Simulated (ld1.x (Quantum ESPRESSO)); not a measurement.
# Br: an input that ld1.x accepts and what odd changes do to it

A potential is built and tested first. Its input is then changed in one place at a time, on purpose and often against sense, to learn how the program reacts.

Program: ld1.x (Quantum ESPRESSO) 7.5. Reference atom: PBEsol, scalar-relativistic, spherical and spin-unpolarised. All values are calculated.

13 further runs of the same task are left out: 7 that didn't finish, 6 set aside as unsound or not needed.

**1. The atom and the settings**

The settings as typed:

```json
{"element": "bromine (Br, Z = 35)", "type": "PAW", "frozen core": "[Ar] 3d10", "valence charge": "7", "reference configuration": "4s2 4p4.5 (charge +0.5)", "partial waves": "4s (bound): rcut 1.35, rcutus 1.75 bohr; 4s channel at -0.95 Ry: rcut 1.35, rcutus 1.75 bohr; 4p (bound): rcut 1.15, rcutus 1.55 bohr; 4p channel at -0.3 Ry: rcut 1.15, rcutus 1.55 bohr", "local potential": "all-electron potential smoothed inside 1.25 bohr (lloc = -1)", "core correction": "Bessel-smoothed model core, default radius (core density twice the valence density)", "augmentation charge": "PSQ, inside the norm-conserving radii"}
```

The nodes and maxima of the atom's own shells, from an earlier all-electron run, set the scale for the radii.

All-electron outer shells of the reference configuration (PBEsol, scalar-relativistic, ld1.x):

```
shell  level (eV)  outermost node (bohr)  outermost maximum (bohr)
   3d      -72.08                      –                      0.43
   4s      -25.10                   0.67                      1.41
   4p      -12.50                   0.70                      1.64
   4d       -0.65                   0.81                      5.18
```

**2. The input that generates**

The input, Br.in:

```
 &input
   title='Br', zed=35., rel=1, dft='PBESOL', iswitch=3,
   config='[Ar] 3d10 4s2 4p4.5',
   nld=2, rlderiv=1.90, eminld=-4.0, emaxld=5.0, deld=0.02
 /
 &inputp
   pseudotype=3, lpaw=.true., tm=.true., lloc=-1, rcloc=1.25,
   nlcc=.true., new_core_ps=.true.,
   which_augfun='PSQ', rmatch_augfun_nc=.true.,
   file_pseudopw='Br.UPF', file_wfcaegen='ae.wfc', file_wfcncgen='nc.wfc', file_beta='beta', file_chi='chi', file_wfcusgen='us.wfc'
 /
4
4S  1  0   2.00   0.00  1.35  1.75  0.0
4S  1  0   0.00  -0.95  1.35  1.75  0.0
4P  2  1   4.50   0.00  1.15  1.55  0.0
4P  2  1   0.00  -0.30  1.15  1.55  0.0
 &test
   configts(1)='4s2 4p4.5'
 /
```

On the command line:

```sh
ld1.x < Br.in > Br.out
```

What the program wrote to Br.out (without the banner and most projector matrices):

```text
     Program LD1 v.7.5
     --------------------------- All-electron run ----------------------------

     Br
     scalar relativistic calculation

     atomic number is 35.00
     dft =PBESOL   lsd =0 sic =0 latt =0  beta=0.20 tr2=1.0E-14
     Exchange-correlation= PBESOL
                           (   1   4  10   8   0   0   0)
     mesh =1213 r(mesh) =  98.95369 a.u. xmin = -7.00 dx = 0.01250
     1 Ry =  13.60569312 eV, c = 137.03599908

     n l     nl                  e(Ry)          e(Ha)          e(eV)
     1 0     1S 1( 2.00)      -978.5200      -489.2600    -13313.4423
     2 0     2S 1( 2.00)      -127.6834       -63.8417     -1737.2212
     2 1     2P 1( 6.00)      -112.6926       -56.3463     -1533.2610
     3 0     3S 1( 2.00)       -17.8607        -8.9304      -243.0072
     3 1     3P 1( 6.00)       -13.1291        -6.5645      -178.6303
     3 2     3D 1(10.00)        -5.2978        -2.6489       -72.0802
     4 0     4S 1( 2.00)        -1.8446        -0.9223       -25.0972
     4 1     4P 1( 4.50)        -0.9188        -0.4594       -12.5011

     final scf error:  2.4E-15 reached in  35 iterations

     Etot =   -5209.007714 Ry,   -2604.503857 Ha,  -70872.160430 eV

     Ekin =    5321.260637 Ry,    2660.630318 Ha,   72399.439251 eV
     Encl =  -12551.378784 Ry,   -6275.689392 Ha, -170770.208005 eV
     Eh   =    2201.478089 Ry,    1100.739044 Ha,   29952.635291 eV
     Exc  =    -180.367655 Ry,     -90.183828 Ha,   -2454.026967 eV

     normalization and overlap integrals

     s(1S/1S) =  1.000000  <r> =   0.0428  <r2> =    0.0025  r(max) =   0.0279
     s(2S/2S) =  1.000000  <r> =   0.1897  <r2> =    0.0424  r(max) =   0.1584
     s(2P/2P) =  1.000000  <r> =   0.1655  <r2> =    0.0335  r(max) =   0.1280
     s(3S/3S) =  1.000000  <r> =   0.5519  <r2> =    0.3504  r(max) =   0.4817
     s(3P/3P) =  1.000000  <r> =   0.5644  <r2> =    0.3733  r(max) =   0.4817
     s(3D/3D) =  1.000000  <r> =   0.5904  <r2> =    0.4326  r(max) =   0.4305
     s(4S/4S) =  1.000000  <r> =   1.6543  <r2> =    3.1327  r(max) =   1.4115
     s(4P/4P) =  1.000000  <r> =   2.0243  <r2> =    4.7821  r(max) =   1.6399

     ------------------------ End of All-electron run ------------------------

     --------------------- Generating PAW atomic setup --------------------

      Generating local potential from pseudized AE potential:
      Matching radius rcloc =   1.2500

      Local pseudo, rcloc= 1.246 Estimated cut-off energy=    15.61 Ry

      Computing core charge for nlcc:

       r > 1.06 : true rho core
      Core charge pseudized with two Bessel functions
      Integrated core pseudo-charge :  12.06
      Wfc-us  4S rcutus= 1.768  Estimated cut-off energy=    15.40 Ry
      Wfc-us  4S rcutus= 1.768  Estimated cut-off energy=    17.59 Ry
      Wfc-us  4P rcutus= 1.560  Estimated cut-off energy=    30.41 Ry
      Wfc-us  4P rcutus= 1.560  Estimated cut-off energy=    31.34 Ry

     Required augmentation: PSQ   radius:    1.750000

     Q pseudized with Bessel functions
     Expected ecutrho=     194.3482 due to l1=  1   l2=  1

     Estimated PAW energy = -200.379814 Ryd

     The PAW screened D coefficients
     5.35132     3.74914     0.00000     0.00000
     3.74914     2.63096     0.00000     0.00000
     0.00000     0.00000     0.97534     0.92243
     0.00000     0.00000     0.92243     0.87261

     The PAW descreened D coefficients (US)
     1.36702     0.90645     0.00000     0.00000
     0.90645     0.60137     0.00000     0.00000
     0.00000     0.00000     0.95060     0.87424
     0.00000     0.00000     0.87424     0.80401

     ------------------- End of pseudopotential generation -------------------

     [... the all-electron block is printed once more ...]


     Computing logarithmic derivative in   1.89349
     Computing logarithmic derivative in   1.89349
     Computing the partial wave expansion
     R is outside the sphere for l=    0 j= 0.00
     R is outside the sphere for l=    0 j= 0.00
     R is outside the sphere for l=    1 j= 0.00
     R is outside the sphere for l=    1 j= 0.00

     ---------------------- Testing the pseudopotential ----------------------

     Br
     scalar relativistic calculation

     atomic number is 35.00   valence charge is  7.00
     dft = SLA  PW   PSX  PSC   lsd =0 sic =0 latt =0  beta=0.20 tr2=1.0E-14
     mesh =1213 r(mesh) =  98.95369 xmin = -7.00 dx = 0.01250

     n l     nl             e AE (Ry)        e PS (Ry)    De AE-PS (Ry)
     1 0     4S   1( 2.00)       -1.84461       -1.84462        0.00001
     2 1     4P   1( 4.50)       -0.91882       -0.91882        0.00001

     eps = 5.1E-15  iter =  3

     Etot =   -5209.007714 Ry,   -2604.503857 Ha,  -70872.160430 eV
     Etotps =  -200.379843 Ry,    -100.189921 Ha,   -2726.306648 eV

     Ekin =      44.260892 Ry,      22.130446 Ha,     602.200111 eV
     Encl =     -84.302256 Ry,     -42.151128 Ha,   -1146.990624 eV
     Ehrt =      20.029172 Ry,      10.014586 Ha,     272.510764 eV
     Ecxc =    -180.367650 Ry,     -90.183825 Ha,   -2454.026899 eV
     (Ecc =     -28.854697 Ry,     -14.427349 Ha,    -392.588153 eV)

     ---------------------- End of pseudopotential test ----------------------
```

Run time: 2.8 s. Hardware: 1 thread, shared host. (Generation and the later configuration tests together.)

All-electron and pseudo partial waves u(r) = r·R(r), from the program's wave files:

| r (bohr) | 4p AE | 4p PS | 4s AE | 4s PS |
| --- | --- | --- | --- | --- |
| 0.088 | 0.2133 | 0.0066 | 0.1892 | 0.1128 |
| 0.175 | 0.0767 | 0.0258 | 0.1857 | 0.2224 |
| 0.262 | -0.1725 | 0.0567 | -0.1501 | 0.3282 |
| 0.350 | -0.3241 | 0.0987 | -0.3873 | 0.4295 |
| 0.438 | -0.3456 | 0.1495 | -0.4275 | 0.5236 |
| 0.525 | -0.2738 | 0.2065 | -0.3220 | 0.6081 |
| 0.612 | -0.1506 | 0.2681 | -0.1401 | 0.6831 |
| 0.700 | -0.0047 | 0.3328 | 0.0692 | 0.7486 |
| 0.788 | 0.1423 | 0.3978 | 0.2711 | 0.8033 |
| 0.875 | 0.2774 | 0.4606 | 0.4464 | 0.8465 |
| 0.962 | 0.3965 | 0.5202 | 0.5903 | 0.8791 |
| 1.050 | 0.4986 | 0.5759 | 0.7029 | 0.9016 |
| 1.138 | 0.5821 | 0.6260 | 0.7842 | 0.9143 |
| 1.225 | 0.6470 | 0.6690 | 0.8374 | 0.9179 |
| 1.312 | 0.6961 | 0.7050 | 0.8674 | 0.9134 |
| 1.400 | 0.7313 | 0.7337 | 0.8781 | 0.9014 |
| 1.487 | 0.7536 | 0.7538 | 0.8730 | 0.8830 |
| 1.575 | 0.7653 | 0.7653 | 0.8555 | 0.8586 |
| 1.662 | 0.7679 | 0.7679 | 0.8288 | 0.8293 |
| 1.750 | 0.7630 | 0.7630 | 0.7950 | 0.7950 |
| 1.838 | 0.7519 | 0.7519 | 0.7563 | 0.7563 |
| 1.925 | 0.7360 | 0.7360 | 0.7152 | 0.7152 |
| 2.012 | 0.7164 | 0.7164 | 0.6724 | 0.6724 |
| 2.100 | 0.6935 | 0.6935 | 0.6285 | 0.6285 |
| 2.188 | 0.6685 | 0.6685 | 0.5850 | 0.5850 |
| 2.275 | 0.6422 | 0.6422 | 0.5429 | 0.5429 |

**3. Transferability test**

The input, Br.test.in:

```
 &input
   title='Br', zed=35., rel=1, dft='PBESOL', iswitch=2,
   config='[Ar] 3d10 4s2 4p4.5'
 /
 &test
   file_pseudo='Br.UPF', nconf=8,
   configts(1)='4s2 4p4.5',
   configts(2)='4s2 4p5',
   configts(3)='4s2 4p4',
   configts(4)='4s2 4p3',
   configts(5)='4s1 4p5',
   configts(6)='4s2 4p5.3',
   configts(7)='4s2 4p2',
   configts(8)='4s2 4p1'
 /
```

On the command line:

```sh
ld1.x < Br.test.in > Br.test.out
```

Br.test.out, the pseudopotential blocks:

```text
     ---------------------- Testing the pseudopotential ----------------------

     Br
     scalar relativistic calculation

     atomic number is 35.00   valence charge is  7.00
     dft =SLA  PW   PSX  PSC   lsd =0 sic =0 latt =0  beta=0.20 tr2=1.0E-14
     mesh =1213 r(mesh) =  98.95369 xmin = -7.00 dx = 0.01250

     n l     nl             e AE (Ry)        e PS (Ry)    De AE-PS (Ry)
     1 0     4S   1( 2.00)       -1.84461       -1.84462        0.00001
     2 1     4P   1( 4.50)       -0.91882       -0.91882        0.00001

     eps = 5.1E-15  iter =  3

     Etot =   -5209.007714 Ry,   -2604.503857 Ha,  -70872.160430 eV
     Etotps =  -200.379843 Ry,    -100.189921 Ha,   -2726.306648 eV

     Ekin =      44.260892 Ry,      22.130446 Ha,     602.200111 eV
     Encl =     -84.302256 Ry,     -42.151128 Ha,   -1146.990625 eV
     Ehrt =      20.029172 Ry,      10.014586 Ha,     272.510764 eV
     Ecxc =    -180.367650 Ry,     -90.183825 Ha,   -2454.026899 eV
     (Ecc =     -28.854697 Ry,     -14.427349 Ha,    -392.588153 eV)

     ---------------------- End of pseudopotential test ----------------------

     ---------------------- Testing the pseudopotential ----------------------

     Br
     scalar relativistic calculation

     atomic number is 35.00   valence charge is  7.00
     dft =SLA  PW   PSX  PSC   lsd =0 sic =0 latt =0  beta=0.20 tr2=1.0E-14
     mesh =1213 r(mesh) =  98.95369 xmin = -7.00 dx = 0.01250

     n l     nl             e AE (Ry)        e PS (Ry)    De AE-PS (Ry)
     1 0     4S   1( 2.00)       -1.47978       -1.47956       -0.00023
     2 1     4P   1( 5.00)       -0.57733       -0.57727       -0.00007

     eps = 5.4E-15  iter =  6

     Etot =   -5209.380599 Ry,   -2604.690299 Ha,  -70877.233787 eV
     Etotps =  -200.752776 Ry,    -100.376388 Ha,   -2731.380671 eV
     dEtot_ae =      -0.372885 Ry
     dEtot_ps =      -0.372934 Ry,   Delta E=       0.000049 Ry

     Ekin =      44.761577 Ry,      22.380788 Ha,     609.012278 eV
     Encl =     -87.299228 Ry,     -43.649614 Ha,   -1187.766499 eV
     Ehrt =      22.473956 Ry,      11.236978 Ha,     305.773753 eV
     Ecxc =    -180.689082 Ry,     -90.344541 Ha,   -2458.400202 eV
     (Ecc =     -28.854697 Ry,     -14.427349 Ha,    -392.588153 eV)

     ---------------------- End of pseudopotential test ----------------------

     ---------------------- Testing the pseudopotential ----------------------

     Br
     scalar relativistic calculation

     atomic number is 35.00   valence charge is  7.00
     dft =SLA  PW   PSX  PSC   lsd =0 sic =0 latt =0  beta=0.20 tr2=1.0E-14
     mesh =1213 r(mesh) =  98.95369 xmin = -7.00 dx = 0.01250

     n l     nl             e AE (Ry)        e PS (Ry)    De AE-PS (Ry)
     1 0     4S   1( 2.00)       -2.23456       -2.23505        0.00050
     2 1     4P   1( 4.00)       -1.28438       -1.28462        0.00024

     eps = 9.8E-15  iter =  8

     Etot =   -5208.457936 Ry,   -2604.228968 Ha,  -70864.680322 eV
     Etotps =  -199.829914 Ry,     -99.914957 Ha,   -2718.824481 eV
     dEtot_ae =       0.549778 Ry
     dEtot_ps =       0.549929 Ry,   Delta E=      -0.000151 Ry

     Ekin =      43.495873 Ry,      21.747937 Ha,     591.791503 eV
     Encl =     -80.909401 Ry,     -40.454700 Ha,   -1100.828478 eV
     Ehrt =      17.594699 Ry,       8.797350 Ha,     239.388076 eV
     Ecxc =    -180.011085 Ry,     -90.005543 Ha,   -2449.175582 eV
     (Ecc =     -28.854697 Ry,     -14.427349 Ha,    -392.588153 eV)

     ---------------------- End of pseudopotential test ----------------------

     ---------------------- Testing the pseudopotential ----------------------

     Br
     scalar relativistic calculation

     atomic number is 35.00   valence charge is  7.00
     dft =SLA  PW   PSX  PSC   lsd =0 sic =0 latt =0  beta=0.20 tr2=1.0E-14
     mesh =1213 r(mesh) =  98.95369 xmin = -7.00 dx = 0.01250

     n l     nl             e AE (Ry)        e PS (Ry)    De AE-PS (Ry)
     1 0     4S   1( 2.00)       -3.07656       -3.07923        0.00267
     2 1     4P   1( 3.00)       -2.07585       -2.07742        0.00157

     eps = 8.1E-15  iter = 12

     Etot =   -5206.784285 Ry,   -2603.392143 Ha,  -70841.909143 eV
     Etotps =  -198.155185 Ry,     -99.077593 Ha,   -2696.038640 eV
     dEtot_ae =       2.223429 Ry
     dEtot_ps =       2.224658 Ry,   Delta E=      -0.001229 Ry

     Ekin =      41.099657 Ry,      20.549828 Ha,     559.189321 eV
     Encl =     -72.970034 Ry,     -36.485017 Ha,    -992.807889 eV
     Ehrt =      12.925561 Ry,       6.462780 Ha,     175.861212 eV
     Ecxc =    -179.210369 Ry,     -89.605184 Ha,   -2438.281283 eV
     (Ecc =     -28.854697 Ry,     -14.427349 Ha,    -392.588153 eV)

     ---------------------- End of pseudopotential test ----------------------

     ---------------------- Testing the pseudopotential ----------------------

     Br
     scalar relativistic calculation

     atomic number is 35.00   valence charge is  7.00
     dft =SLA  PW   PSX  PSC   lsd =0 sic =0 latt =0  beta=0.20 tr2=1.0E-14
     mesh =1213 r(mesh) =  98.95369 xmin = -7.00 dx = 0.01250

     n l     nl             e AE (Ry)        e PS (Ry)    De AE-PS (Ry)
     1 0     4S   1( 1.00)       -2.29463       -2.29632        0.00169
     2 1     4P   1( 5.00)       -1.33267       -1.33353        0.00085

     eps = 1.0E-14  iter = 10

     Etot =   -5207.501867 Ry,   -2603.750934 Ha,  -70851.672342 eV
     Etotps =  -198.873248 Ry,     -99.436624 Ha,   -2705.808377 eV
     dEtot_ae =       1.505847 Ry
     dEtot_ps =       1.506595 Ry,   Delta E=      -0.000748 Ry

     Ekin =      41.903719 Ry,      20.951859 Ha,     570.129138 eV
     Encl =     -78.197129 Ry,     -39.098565 Ha,   -1063.926141 eV
     Ehrt =      17.276367 Ry,       8.638184 Ha,     235.056954 eV
     Ecxc =    -179.856205 Ry,     -89.928102 Ha,   -2447.068328 eV
     (Ecc =     -28.854697 Ry,     -14.427349 Ha,    -392.588153 eV)

     ---------------------- End of pseudopotential test ----------------------

     ---------------------- Testing the pseudopotential ----------------------

     Br
     scalar relativistic calculation

     atomic number is 35.00   valence charge is  7.00
     dft =SLA  PW   PSX  PSC   lsd =0 sic =0 latt =0  beta=0.20 tr2=1.0E-14
     mesh =1213 r(mesh) =  98.95369 xmin = -7.00 dx = 0.01250

     n l     nl             e AE (Ry)        e PS (Ry)    De AE-PS (Ry)
     1 0     4S   1( 2.00)       -1.27510       -1.27482       -0.00028
     2 1     4P   1( 5.30)       -0.38590       -0.38584       -0.00006

     eps = 9.1E-15  iter =  7

     Etot =   -5209.524788 Ry,   -2604.762394 Ha,  -70879.195587 eV
     Etotps =  -200.896968 Ry,    -100.448484 Ha,   -2733.342492 eV
     dEtot_ae =      -0.517075 Ry
     dEtot_ps =      -0.517125 Ry,   Delta E=       0.000050 Ry

     Ekin =      44.944574 Ry,      22.472287 Ha,     611.502075 eV
     Encl =     -88.899968 Ry,     -44.449984 Ha,   -1209.545690 eV
     Ehrt =      23.920869 Ry,      11.960435 Ha,     325.460005 eV
     Ecxc =    -180.862442 Ry,     -90.431221 Ha,   -2460.758882 eV
     (Ecc =     -28.854697 Ry,     -14.427349 Ha,    -392.588153 eV)

     ---------------------- End of pseudopotential test ----------------------

     ---------------------- Testing the pseudopotential ----------------------

     Br
     scalar relativistic calculation

     atomic number is 35.00   valence charge is  7.00
     dft =SLA  PW   PSX  PSC   lsd =0 sic =0 latt =0  beta=0.20 tr2=1.0E-14
     mesh =1213 r(mesh) =  98.95369 xmin = -7.00 dx = 0.01250

     n l     nl             e AE (Ry)        e PS (Ry)    De AE-PS (Ry)
     1 0     4S   1( 2.00)       -3.98665       -3.99389        0.00723  !
     2 1     4P   1( 2.00)       -2.93419       -2.93885        0.00466

     eps = 6.7E-16  iter = 13

     Etot =   -5204.284670 Ry,   -2602.142335 Ha,  -70807.900139 eV
     Etotps =  -195.652213 Ry,     -97.826106 Ha,   -2661.983962 eV
     dEtot_ae =       4.723044 Ry
     dEtot_ps =       4.727630 Ry,   Delta E=      -0.004586 Ry

     Ekin =      37.457044 Ry,      18.728522 Ha,     509.629047 eV
     Encl =     -63.521604 Ry,     -31.760802 Ha,    -864.255450 eV
     Ehrt =       8.728182 Ry,       4.364091 Ha,     118.752959 eV
     Ecxc =    -178.315834 Ry,     -89.157917 Ha,   -2426.110519 eV
     (Ecc =     -28.854697 Ry,     -14.427349 Ha,    -392.588153 eV)

     ---------------------- End of pseudopotential test ----------------------

     ---------------------- Testing the pseudopotential ----------------------

     Br
     scalar relativistic calculation

     atomic number is 35.00   valence charge is  7.00
     dft =SLA  PW   PSX  PSC   lsd =0 sic =0 latt =0  beta=0.20 tr2=1.0E-14
     mesh =1213 r(mesh) =  98.95369 xmin = -7.00 dx = 0.01250

     n l     nl             e AE (Ry)        e PS (Ry)    De AE-PS (Ry)
     1 0     4S   1( 2.00)       -4.95126       -4.96663        0.01538  !
     2 1     4P   1( 1.00)       -3.84632       -3.85666        0.01035  !

     eps = 7.9E-15  iter =  7

     Etot =   -5200.898930 Ry,   -2600.449465 Ha,  -70761.834801 eV
     Etotps =  -192.258648 Ry,     -96.129324 Ha,   -2615.812163 eV
     dEtot_ae =       8.108784 Ry
     dEtot_ps =       8.121195 Ry,   Delta E=      -0.012411 Ry

     Ekin =      32.501525 Ry,      16.250763 Ha,     442.205781 eV
     Encl =     -52.600775 Ry,     -26.300387 Ha,    -715.670001 eV
     Ehrt =       5.193746 Ry,       2.596873 Ha,      70.664510 eV
     Ecxc =    -177.353144 Ry,     -88.676572 Ha,   -2413.012453 eV
     (Ecc =     -28.854697 Ry,     -14.427349 Ha,    -392.588153 eV)

     ---------------------- End of pseudopotential test ----------------------
```

Excitation and ionisation energies from 4s2 4p4.5, with the error of the potential.

| valence configuration | charge | ΔE all-electron (eV) | error AE − PS (meV) |
| --- | --- | --- | --- |
| 4s2 4p5 | 0 | -5.073 | +0.7 |
| 4s2 4p4 | +1 | 7.480 | -2.1 |
| 4s2 4p3 | +2 | 30.251 | -17 |
| 4s1 4p5 | +1 | 20.488 | -10 |
| 4s2 4p5.3 | -0.3 | -7.035 | +0.7 |
| 4s2 4p2 | +3 | 64.260 | -62 |
| 4s2 4p1 | +4 | 110.326 | -169 |

[end of part 1 of 2]
